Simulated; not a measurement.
# LuBi (CsCl type): from bands to localised orbitals, part 3 of 3

Aim: build maximally localised Wannier functions for LuBi (CsCl type) from several sets of trial orbitals, and check spreads and centres, and how well the models interpolate the bands. The runs, in order: PBE, anion s p, 4×4×4; PBE, anion s p, 6×6×6; PBE, anion p, 4×4×4; PBE, metal d and anion p, 4×4×4; PBE, metal d, 4×4×4; r2SCAN, anion s p, 4×4×4; r2SCAN, anion p, 4×4×4; r2SCAN, metal d, 4×4×4 (level, trial orbitals, Wannier mesh).

Plane waves, PAW; no spin-orbit coupling unless a run is so named.

**9. r2SCAN, metal d, 4×4×4**

Input file input.yaml:

```yaml
crystal:
  lattice:
    - [3.8194134319, 0.0, 0.0]
    - [0.0, 3.8194134319, 0.0]
    - [0.0, 0.0, 3.8194134319]
  atoms:
    - { symbol: Lu, position: [0.0, 0.0, 0.0] }
    - { symbol: Bi, position: [0.5, 0.5, 0.5] }
kpoints:
  mp_grid: { grid: [6, 6, 6] }
  band_path:
    path:
      - [[0.0, 0.0, 0.0], [-1.866090876872e-51, 0.5, 8.404126177719e-36], [0.5, 0.5, 8.404126177719e-36], [0.0, 0.0, 0.0], [0.5, 0.5, 0.5], [-1.866090876872e-51, 0.5, 8.404126177719e-36]]
      - [[0.5, 0.5, 0.5], [0.5, 0.5, 8.404126177719e-36]]
    npoints: 10
hamiltonian:
  xc: r2scan
scf:
  occupations: { method: fermi_dirac, width: 0.02 }
  n_extra_bands: 6
output:
  forces: false
  stress: false
  eigenvalues: true
  wannier:
    kmesh: [4, 4, 4]
    projections: [{ species: Lu, l: d, shell: 5 }]
    minimise: true
    write_hr: true
    conv_tol: 1.0e-08
    max_iter: 3000
```

Command:

```console
dft run input.yaml --threads 4 --pin off --max-ram 3686MiB --backend cpu --events-out ev --progress --plain --runs-dir out
```

Log:

```text
Warning: RAYON_NUM_THREADS=4 ignored (pool sized by the plan → 4); use --threads N
Lu: projections on atomic orbitals take those of the free atom [Kr 4d10] 4f14 5s2 5p6 5d1 6s2, of charge +0.00 (hamiltonian.pseudopotentials.projection_atoms); the dataset's partial waves leave at most 5.1e-5 of an orbital's norm unspanned inside its sphere
scf.n_extra_bands = 6 over 20 filled bands (N_el = 40.0): the run solves 26 bands
Engine: dft, aarch64-unknown-linux-gnu
Pseudopotentials: kind: paw
Pseudopotential: Lu, paw, valence charge 25, recommended cutoff 500 eV (meta_gga), Lu.paw
Pseudopotential: Bi, paw, valence charge 15, recommended cutoff 500 eV (meta_gga), Bi.paw
Functional definition: r2SCAN
  parameter k0 = 0.174
  parameter k1 = 0.065
  parameter a1 = 4.9479
  exchange = r2scan_x(k0 = k0, k1 = k1, a1 = a1)
  correlation = r2scan_c
Crystal: 2 atoms, lattice volume = 55.717 Å³
Basis set: ecut = 500 eV, 1365 PW (Γ), exchange–correlation on 120×120×120 points (64 copies of the dense FFT grid, shifted against one another)
Bands: 26, of which v1, the nominal top of the filled ones, is band 20 counted from 1 (19 counted from 0)
Symmetry: 48 space group operations
Space group: Pm-3m (ITA 221), of the structure as read, at distance tolerance 3.8e-5 Å
k-points: 20 of 216
Non-local potential: Lu, projectors of the file, l = 0: 3, l = 1: 2, l = 2: 2, l = 3: 3
Non-local potential: Bi, projectors of the file, l = 0: 2, l = 1: 2, l = 2: 2, l = 3: 2
PAW form: soft (Blöchl's): semilocal exchange-correlation on the pseudo side does not see the compensation charge
PAW frozen core: Lu, regenerated for the run's functional (the file was generated under x = pbe(κ = 0.804, μ = 0.2195149727645171), c = pbe(β = 0.06672455060314922))
PAW frozen core: Bi, regenerated for the run's functional (the file was generated under x = pbe(κ = 0.804, μ = 0.2195149727645171), c = pbe(β = 0.06672455060314922))
PAW one-centre angular grid: Lu, 974 points (default); XC on 160 Gauss nodes
PAW one-centre angular grid: Bi, 590 points (default); XC on 160 Gauss nodes
Initial density: superposition of atomic densities (neutral atoms: chi_scale 0, normalization atom), corrected by the library's trained network
Initial wavefunctions: pseudopotential atomic-orbital guess
Functional: x = r2scan, c = r2scan; τ floored in thin density (d = 2e-4 eV/Å³)
SCF iter   1: F=—  HF=-27155.778434 eV  |F-HF|=—  |Δ(HF+E_count)|=         —  Δρ=1.14e-2  dr2=1.30e-1  dr2_τ=8.88e-3  ethr=1.77e-3  ⟨swp⟩=5.5  Hψ=2273  notcnv=0
preconditioner: auto → Resta (q_TF=auto, 2.582 Å⁻¹)  ε∞=4.1  [insulator: Δε(μ)=0.107 eV  Ē_g=17.535 eV  σ=0.020 eV  W_gap=0.87  n_scr=18 (ndim 8)  ℏωp=30.7 eV  f_vac=0.000  D(μ)=1.16/eV (n_scr^D=6)  ε∞_Penn≈4.1]
SCF iter   2: F=—  HF=-27155.774282 eV  |F-HF|=—  |Δ(HF+E_count)|=   4.15e-3  Δρ=7.28e-3  dr2=5.09e-2  dr2_τ=2.94e-3  ethr=3.24e-4  ⟨swp⟩=2.3  Hψ=1190  notcnv=0  defer=24
SCF iter   3: F=—  HF=-27155.769420 eV  |F-HF|=—  |Δ(HF+E_count)|=   4.86e-3  Δρ=4.11e-3  dr2=1.33e-2  dr2_τ=6.74e-4  ethr=1.27e-4  ⟨swp⟩=2.7  Hψ=953  notcnv=0  defer=24
SCF iter   4: F=—  HF=-27155.769916 eV  |F-HF|=—  |Δ(HF+E_count)|=   4.95e-4  Δρ=1.11e-3  dr2=6.21e-4  dr2_τ=2.32e-5  ethr=3.33e-5  ⟨swp⟩=2.0  Hψ=983  notcnv=0  defer=24
SCF iter   5: F=—  HF=-27155.770849 eV  |F-HF|=—  |Δ(HF+E_count)|=   9.33e-4  Δρ=5.21e-4  dr2=2.08e-4  dr2_τ=2.23e-5  ethr=1.55e-6  ⟨swp⟩=2.1  Hψ=972  notcnv=0  defer=24
SCF iter   6: F=—  HF=-27155.771118 eV  |F-HF|=—  |Δ(HF+E_count)|=   2.70e-4  Δρ=1.43e-4  dr2=8.71e-6  dr2_τ=6.80e-7  ethr=5.19e-7  ⟨swp⟩=2.0  Hψ=841  notcnv=0  defer=24
SCF iter   7: F=—  HF=-27155.771148 eV  |F-HF|=—  |Δ(HF+E_count)|=   2.94e-5  Δρ=2.92e-5  dr2=3.58e-7  dr2_τ=7.09e-8  ethr=2.18e-8  ⟨swp⟩=2.5  Hψ=910  notcnv=0  defer=24
SCF iter   8: F=-27155.771148 eV  HF=-27155.771148 eV  |F-HF|=1.23e-8  |Δ(HF+E_count)|=   7.95e-7  Δρ=6.22e-6  dr2=1.45e-8  dr2_τ=6.16e-9  ethr=2.50e-10  ⟨swp⟩=9.4  Hψ=2143  notcnv=0
SCF 1 converged in 8 iterations: F = -27155.771148 eV  dr2 = 1.45e-8
NSCF: frozen V_eff on 62 k-points
NSCF: frozen V_eff on 13 k-points
the Wannier pass solved 13 of the 64 points of its mesh, and has the states at the others by symmetry: states obtained by the crystal's operations at points that were solved too leave a residual of 7.10e-13 eV (read by the count's bands and the next), within 4.17e-6 eV
NSCF: frozen V_eff on 13 k-points
the Wannier pass solved 13 of the 64 points of its mesh, and has the states at the others by symmetry: states obtained by the crystal's operations at points that were solved too leave a residual of 4.85e-13 eV (read by the count's bands and the next), within 4.17e-6 eV
NSCF: frozen V_eff on 13 k-points
the Wannier pass solved 13 of the 64 points of its mesh, and has the states at the others by symmetry: states obtained by the crystal's operations at points that were solved too leave a residual of 7.14e-13 eV (read by the count's bands and the next), within 4.17e-6 eV
SCF converged after 8 iterations
Free energy (F): -27155.771148 eV
Harris-Foulkes:  -27155.771148 eV  (|F-HF|=1.23e-8)
Internal energy: -27155.768295 eV  (E = F + TS)
E sigma→0 (E₀):  -27155.769722 eV
Entropy (-TS):   -0.002853 eV (-1.427 meV/atom)
Fermi energy:    14.231897 eV
--- Per-component energies (eV) ---
  E_band       = -75.389762
  E_kinetic    = 721.312918
  E_local      = -8229.228617  (includes V_loc(G=0)·N_el)
  E_nonlocal   = 1129.578977
  E_hartree    = 3328.421160
  E_xc         = -354.755428
  E_vxc        = -447.913692  (∫ρ·V_xc dr)
  E_paw        = -18072.673041  (= ΣΔE_a)
  E_vpaw       = 67.305311  (= ΣTr[D̂ρ^β])
  E_aug_tail   = -0.000270  (compensation charges beyond the density's cutoff)
  E_vtau       = 26.723329  (kinetic-family band-sum trace: ∫τ·v_τ [+ j·A + Jᵃ·Aᵃ] dr)
  E_ewald      = -5679.977066
  E_core_change = 1.553070  (= ΣΔE_core)
  E_smearing   = -0.002853  (= −TS)
  E_closure    = -0.000000  (closes the sum)
  Σ components = -27155.771148   (vs F -27155.771148, Δ=0.00e0)
--- Band table (eV; the first three rows and the last of 20) ---
  k-point 0: bands = ["-44.7043", "-14.6829", "-14.6829", "-14.6829", "-8.8287", "-8.8287", "-8.7843", "-8.7843", "-8.7843", "1.4681", "8.1712", "8.1712", "8.1712", "8.1764", "8.1764", "8.1764", "8.1922", "13.8451", "13.8451", "14.4833", "14.4833", "14.4833", "15.7251", "17.7086", "17.7086", "17.7086"]
  k-point 1: bands = ["-44.7037", "-14.7086", "-14.6815", "-14.6815", "-8.8277", "-8.8101", "-8.7874", "-8.7874", "-8.7836", "1.7272", "8.1641", "8.1741", "8.1751", "8.1751", "8.1801", "8.1801", "8.1917", "11.6062", "13.9726", "14.1971", "14.1971", "14.9759", "17.7254", "17.9148", "18.2092", "18.2092"]
  k-point 2: bands = ["-44.7025", "-14.7595", "-14.6788", "-14.6788", "-8.8257", "-8.7936", "-8.7936", "-8.7823", "-8.7727", "2.3666", "8.1514", "8.1697", "8.1790", "8.1790", "8.1907", "8.1916", "8.1916", "9.2163", "13.7300", "13.7300", "14.2644", "16.5345", "17.7595", "19.4664", "19.4664", "19.5743"]
  k-point 19: bands = ["-44.6972", "-14.7617", "-14.7617", "-14.7617", "-8.8126", "-8.8126", "-8.8126", "-8.7136", "-8.7136", "4.4408", "8.1749", "8.1749", "8.1749", "8.1948", "8.1948", "8.1948", "8.2422", "10.1665", "10.1665", "10.1665", "16.7268", "16.7268", "16.7268", "18.8306", "19.2123", "19.2123"]
Wannier search: line search 1 of at most 3000: gauge-dependent spread (as the search counts it) 1.1929715 Å², largest recent change 1.1e-2 Å² and fall left 2.5e-5 Å² against conv_tol 1.0e-8 Å², 0 stops escaped
```

Wall time 5.2 s (4 threads of Arm Neoverse V1, shared host); peak memory 0.44 GiB.

wannier.win names the bands that the functions span: combinations of 11-26 (counted from 1; 20 are filled by count, though the bands overlap). Combinations are drawn from entangled bands, so such a model needn't follow any one band.

The head of wannier.spreads.toml:

```toml
omega_i_ang2 = 20.629349338579264
omega_d_ang2 = 0.000000000000000000000000000017297557632471804
omega_od_ang2 = 1.1929288088651866
omega_total_ang2 = 21.82227814744445
least_projectability = 0.4475696250449412
b_vectors_match_mmn = true
n_iter = 8
converged = true
rejected_fitted_steps = 0
```

The functions (centres in Å, on-site energies from the highest level of the last filled band):

| n | x | y | z | spread (Å²) | on-site (eV) | nearest atoms | distance (Å) |
| --- | --- | --- | --- | --- | --- | --- | --- |
| 1 | 0.000 | 0.000 | 0.000 | 3.969 | -0.108 | Lu1 | 0.00 |
| 2 | 0.000 | 0.000 | 0.000 | 4.634 | 0.570 | Lu1 | 0.00 |
| 3 | 0.000 | 0.000 | 0.000 | 4.634 | 0.570 | Lu1 | 0.00 |
| 4 | 0.000 | 0.000 | 0.000 | 3.953 | -0.119 | Lu1 | 0.00 |
| 5 | 0.000 | 0.000 | 0.000 | 4.634 | 0.571 | Lu1 | 0.00 |

Along the path each interpolated band stays within 1.57, 1.57, 1.45, 1.64, 1.65 eV of the nearest computed level, from the lowest band up.

Misses of an eV or more mean that the model does not follow those bands.

**10. Comparison**

| run | functions | total spread (Å²) | invariant part (Å²) | mean spread (Å²) | largest miss of a band (eV) | time |
| --- | --- | --- | --- | --- | --- | --- |
| PBE, anion s p, 4×4×4 | 4 | 12.959 | 11.110 | 3.240 | 0.72 | 2.5 s |
| PBE, anion s p, 6×6×6 | 4 | 15.433 | 13.497 | 3.858 | 0.63 | 3.4 s |
| PBE, anion p, 4×4×4 | 3 | 12.598 | 12.507 | 4.199 | 0.73 | 2.4 s |
| PBE, metal d and anion p, 4×4×4 | 8 | 24.918 | 21.920 | 3.115 | 1.86 | 3.5 s |
| PBE, metal d, 4×4×4 | 5 | 21.945 | 20.671 | 4.389 | 1.53 | 3.2 s |
| r2SCAN, anion s p, 4×4×4 | 4 | 12.705 | 10.855 | 3.176 | 0.71 | 4 s |
| r2SCAN, anion p, 4×4×4 | 3 | 12.389 | 12.312 | 4.130 | 0.70 | 4 s |
| r2SCAN, metal d, 4×4×4 | 5 | 21.822 | 20.629 | 4.364 | 1.65 | 5.2 s |

**11. Summary of results**

The summary covers parts 1 to 3.

| quantity | value |
| --- | --- |
| total spread, PBE, anion s p, 4×4×4 | 12.96 Å² over 4 functions |
| total spread, PBE, anion s p, 6×6×6 | 15.43 Å² over 4 functions |
| total spread, PBE, anion p, 4×4×4 | 12.60 Å² over 3 functions |
| total spread, PBE, metal d and anion p, 4×4×4 | 24.92 Å² over 8 functions |
| total spread, PBE, metal d, 4×4×4 | 21.95 Å² over 5 functions |
| total spread, r2SCAN, anion s p, 4×4×4 | 12.70 Å² over 4 functions |
| total spread, r2SCAN, anion p, 4×4×4 | 12.39 Å² over 3 functions |
| total spread, r2SCAN, metal d, 4×4×4 | 21.82 Å² over 5 functions |
| centres of the first set | 0.66 to 0.70 Å from the nearest atom |

With PBE, anion s p, 4×4×4 the 4 functions move off the atoms, with a mean spread of 3.24 Å²; 86 % of the total is gauge invariant. The total spread goes from 12.96 Å² on 4×4×4 to 15.43 Å² on 6×6×6: finite differences in k understate it on coarse meshes, while the largest miss of a band goes from 0.72 to 0.63 eV. On one set and mesh the functional gives 12.96 (PBE), 12.70 (r2SCAN) Å².
